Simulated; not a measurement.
# C2H4BrNSn: vertical energies of changing the electron count from a Python script

What does it cost to change the electron count of C2H4BrNSn? Aim: vertical energies of changing the electron count, for C2H4BrNSn, run from a script.

All numbers are computed with an electronic-structure code through its Python package. Level of theory: r2SCAN0/def2-SVP.

**1. The system**

Bond lengths: Br1–C2 1.922 Å, C2–C3 1.391 Å, C3–Sn4 2.042 Å, C2–N5 1.410 Å, C3–N5 1.429 Å, Sn4–H6 1.795 Å, Sn4–H7 1.720 Å, Sn4–H8 1.769 Å, N5–H9 1.055 Å. Angles (14 of 15 angles, heavy atoms first): Br1–C2–C3 149.9°, Br1–C2–N5 148.7°, C3–C2–N5 61.3°, C2–C3–Sn4 152.6°, C2–C3–N5 60.0°, Sn4–C3–N5 147.4°, C2–N5–C3 58.7°, C3–Sn4–H6 109.8°, C3–Sn4–H7 112.7°, C3–Sn4–H8 108.5°, C2–N5–H9 147.7°, C3–N5–H9 153.2°, H6–Sn4–H7 110.1°, H6–Sn4–H8 106.6°.

The script holds or builds the structure itself.

**2. The script**

The input, ip_c2h4brnsn.py:

```python
"""Vertical ionisation energy of C2H4BrNSn."""

import logging
import sys

import dft as az
from ase import Atoms

logging.basicConfig(stream=sys.stdout, format="%(name)s: %(message)s")
log = logging.getLogger("dft_job")
log.setLevel(logging.INFO)


def energy_of(molecule, charge=0, unpaired=0):
    calc = (
        molecule.calculation()
        .basis(gaussian="def2-SVP")
        .functional("R2SCAN0")
    )
    if charge:
        calc = calc.charge(charge)
    if unpaired:
        calc = calc.spin("collinear", total=unpaired)
    return calc.run().report["free_energy_ev"]


def main() -> None:
    atoms = Atoms(["Br", "C", "C", "Sn", "N", "H", "H", "H", "H"], positions=[
        [0.0796, -1.5986, 3.0553],
        [0.6019, -0.57, 1.5174],
        [0.3061, -0.0429, 0.2651],
        [-0.9447, 0.2852, -1.3147],
        [1.5981, 0.1618, 0.8392],
        [-1.9237, 1.7597, -1.0178],
        [-0.1042, 0.4253, -2.8087],
        [-2.0826, -1.0646, -1.4192],
        [2.558, 0.598, 0.8664],
    ])
    c2h4brnsn = az.Crystal.molecule_from_ase(atoms)

    # total-energy differences at one geometry
    parent = energy_of(c2h4brnsn, 0, 0)
    cation = energy_of(c2h4brnsn, 1, 1)
    log.info(f"E(N)   = {parent:.5f} eV")
    log.info(f"E(N-1) = {cation:.5f} eV  (1 unpaired)")
    log.info(f"vertical ionisation energy {cation - parent:.3f} eV")


if __name__ == "__main__":
    main()
```

**3. The run**

Run with:

```console
$ python ip_c2h4brnsn.py
```

What it wrote:

```text
dft_job: E(N)   = -79487.14392 eV
dft_job: E(N-1) = -79481.33686 eV  (1 unpaired)
dft_job: vertical ionisation energy 5.807 eV
```

Wall time 44 s (1 thread of Arm Neoverse V1, shared host); peak memory 0.58 GiB.

**4. The engine's runs**

From the records of these 2 runs:

```tsv
run	system	unpaired or total moment	energy (eV)	<S²>	SCF cycles	CPU time (s)
1	C2H4BrNSn	not set	-79487.1439	0.00	20	12
2	C2H4BrNSn, charge +1	1	-79481.3369	0.76	35	31
```

Totals carry meaning only in balanced differences at one level of theory.

**5. Summary of results**

| quantity | value |
| --- | --- |
| vertical ionisation energy | 5.807 eV |
| runs compared | 2 |

What this shows: The ionisation energy is a difference of two total energies at the neutral geometry. At this unrelaxed geometry removing an electron costs 5.81 eV. Reading the output:
- The geometry is a force-field or estimated start, not a minimum of this method, and the basis set is short of its limit. All parts are taken at fixed geometry, without zero-point energy. At an unrelaxed start these energies can be a whole eV from those at the minimum, and a small affinity can change sign.
- def2 sets replace the cores of elements past krypton by effective core potentials.
